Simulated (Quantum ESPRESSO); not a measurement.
Crystal: TiAs.

```
Ti As
1.0
     3.58633    0.00000    0.00000
     0.00000    3.58633    0.00000
     0.00000    0.00000    2.80932
Ti As
1 1
Direct
  0.00000 0.00000 0.00000
  0.50000 0.50000 0.00000
```

The cell was built by a generator and needn't be a form met in nature.

| Item | Value |
| --- | --- |
| Program | Quantum ESPRESSO 7.5 |
| Task | phonons |
| Functional | rPW86PBE |
| Dispersion | rVV10 |
| Potentials or basis | GBRV 1.5 PBE |
| Cutoff | 612 eV |
| Density cutoff | 4898 eV |
| k mesh | 7 × 7 × 8 |
| Occupations | cold, width 0.2 eV |
| Spin | no spin polarisation |
| rVV10 parameter b | 6.3 |
| Mixing beta | 0.5 |
| Most SCF iterations | 120 |
| SCF threshold | 4e-10 Ry |

The cell and the atoms were relaxed first, to 19.41 Å³/atom (a = 3.666 Å, b = 3.666 Å, c = 2.889 Å, α = 90.00°, β = 90.00°, γ = 90.00°), and the response was taken there.

Q: Where do the zone-centre optical modes lie?

A: A2u at 108i cm⁻¹ (IR); Eu at 271 cm⁻¹ (IR). Imaginary frequencies mark an instability of this cell.

Optical modes at Γ, degenerate ones joined:
| cm⁻¹ | components | symmetry | active in |
| --- | --- | --- | --- |
| 108i | 1 | A2u | IR |
| 271 | 2 | Eu | IR |

Time and hardware: the Quantum ESPRESSO run behind this took 17 min of wall time on one thread of Intel Xeon at 2.5 GHz (Skylake/Cascade Lake). The host was shared with other jobs, which can slow a run.
